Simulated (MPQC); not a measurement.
# KBr (SMILES [K][Br]): BHLYP/def2-SVPD

What is the energy difference between two shapes of KBr at BHLYP/def2-SVPD? 

Program for the calculation: MPQC 2.3.1.

3 further runs of the same task are left out: 1 that didn't finish, 2 set aside as unsound or not needed.

## (1) The structure to begin with

The species is KBr (2 atoms), meant as a singlet with charge 0. As SMILES, `[K][Br]`. The coordinates come from a PBE0-D4/def2-TZVP relaxation.

Bond lengths: K1–Br2 2.848 Å.

## (2) A single-point energy at BHLYP/def2-SVPD

Contents of job.in:

```
% BrK
molecule<Molecule>: (
   symmetry = c1
   unit = angstrom
   { atoms geometry } = {
      K  [ 1.227000 -0.459700 0.613400 ]
      Br [ -1.197500 0.399500 -0.609300 ]
   }
)
basis<GaussianBasisSet>: (
   name = "def2-SVPD"
   molecule = $:molecule
   basisdir = "."
   puream = yes
)
mpqc: (
   checkpoint = no
   savestate = no
   restart = no
   do_energy = yes
   do_gradient = no
   optimize = no
   mole<CLKS>: (
      molecule = $:molecule
      basis = $:basis
      total_charge = 0
      memory = 1000000000
      print_evals = yes
      maxiter = 60
      functional<SumDenFunctional>: (
         a0 = 0.5
         coefs = [ 0.5 0.5 1 ]
         funcs: [ <SlaterXFunctional>: () <Becke88XFunctional>: () <LYPCFunctional>: () ]
      )
      integrator<RadialAngularIntegrator>: ( grid = xfine )
      guess_wavefunction<CLHF>: (
         molecule = $:molecule
         total_charge = 0
         memory = 1000000000
         value_accuracy = 1e-3
         basis<GaussianBasisSet>: (
            name = "STO-3G"
            molecule = $:molecule
         )
      )
   )
)
```

The basis set def2-SVPD is read from a file made from the Basis Set Exchange's data (not shown).

On the command line:

```bash
$ mpqc -o job.out job.in
```

The program printed:

```text
MPQC: Massively Parallel Quantum Chemistry
[...]
      CLSCF::init: total charge = 0
[...]
      nbasis = 31
[...]
      iter     1 energy = -3136.8931014570 delta = 5.14174e-01
[...]
  WARNING: BeckeIntegrationWeight usually uses the atomic maximum
           probability radius, however this is not available for
[...]
  Integrated electron density error = 0.008820398122
  iter     1 energy = -3171.9265521678 delta = 2.50162e-01
[...]
  Integrated electron density error = -0.000002769280
  iter     9 energy = -3173.7820569926 delta = 1.51436e-05
  Integrated electron density error = -0.000002772520
  iter    10 energy = -3173.7820573018 delta = 2.47267e-05
  Integrated electron density error = -0.000002776603
  iter    11 energy = -3173.7820573205 delta = 3.66427e-06
  Integrated electron density error = -0.000002778030
  iter    12 energy = -3173.7820573232 delta = 1.41325e-06
[...]
  LUMO is    28   A =  -0.044242
  total scf energy = -3173.7820573232
Value of the MolecularEnergy: -3173.7820573232
[...]
        symmetry = c1
[...]
```

Wall time 24 s (1 thread of Arm Neoverse N1, shared host); peak memory 0.37 GiB.

## (3) The distorted shape, same level

Contents of mol.in:

```
% BrK
molecule<Molecule>: (
    symmetry = c1
    unit = angstrom
    { atoms geometry } = {
        K  [ 1.187821 -0.443588 0.652487 ]
        Br [ -1.199806 0.442067 -0.592368 ]
    }
)
basis<GaussianBasisSet>: (
    name = "def2-SVPD"
    molecule = $:molecule
    basisdir = "."
    puream = yes
)
mpqc: (
    checkpoint = no
    savestate = no
    restart = no
    do_energy = yes
    do_gradient = no
    optimize = no
    mole<CLKS>: (
        molecule = $:molecule
        basis = $:basis
        total_charge = 0
        memory = 1000000000
        print_evals = yes
        maxiter = 60
        functional<SumDenFunctional>: (
            a0 = 0.5
            coefs = [ 0.5 0.5 1 ]
            funcs: [ <SlaterXFunctional>: () <Becke88XFunctional>: () <LYPCFunctional>: () ]
        )
        integrator<RadialAngularIntegrator>: ( grid = xfine )
        guess_wavefunction<CLHF>: (
            molecule = $:molecule
            total_charge = 0
            memory = 1000000000
            value_accuracy = 1e-3
            basis<GaussianBasisSet>: (
                name = "STO-3G"
                molecule = $:molecule
            )
        )
    )
)
```

The basis set def2-SVPD is read from a file made from the Basis Set Exchange's data (not shown).

On the command line:

```bash
$ mpqc -o mol.out mol.in
```

The program printed:

```text
MPQC: Massively Parallel Quantum Chemistry
[...]
      CLSCF::init: total charge = 0
[...]
      nbasis = 31
[...]
      iter     1 energy = -3136.8978980147 delta = 5.14193e-01
[...]
  WARNING: BeckeIntegrationWeight usually uses the atomic maximum
           probability radius, however this is not available for
[...]
  Integrated electron density error = 0.009397025932
  iter     1 energy = -3171.9271066023 delta = 2.50305e-01
[...]
  Integrated electron density error = -0.000000356818
  iter     9 energy = -3173.7819631379 delta = 1.37704e-05
  Integrated electron density error = -0.000000356508
  iter    10 energy = -3173.7819634850 delta = 2.63819e-05
  Integrated electron density error = -0.000000359265
  iter    11 energy = -3173.7819635006 delta = 2.19017e-06
  Integrated electron density error = -0.000000362952
  iter    12 energy = -3173.7819635091 delta = 2.62936e-06
[...]
  LUMO is    28   A =  -0.043922
  total scf energy = -3173.7819635091
Value of the MolecularEnergy: -3173.7819635091
[...]
        symmetry = c1
[...]
```

It took 24 s on 1 thread of Arm Neoverse N1, shared host; peak memory 0.37 GiB.

## (4) Outcome

Level: BHLYP/def2-SVPD.

```
                              quantity           value
             first shape: total energy  -3173.78206 Eh
              first shape: HOMO energy        -6.81 eV
              first shape: LUMO energy        -1.20 eV
            first shape: HOMO–LUMO gap         5.61 eV
         distorted shape: total energy  -3173.78196 Eh
          distorted shape: HOMO energy        -6.83 eV
          distorted shape: LUMO energy        -1.20 eV
        distorted shape: HOMO–LUMO gap         5.63 eV
energy change with the atoms displaced        0.003 eV
```

In words: With the atoms displaced the energy rises by 0.00 eV (0.2 kJ/mol). The first shape isn't relaxed at this level, so the change isn't measured from a minimum.
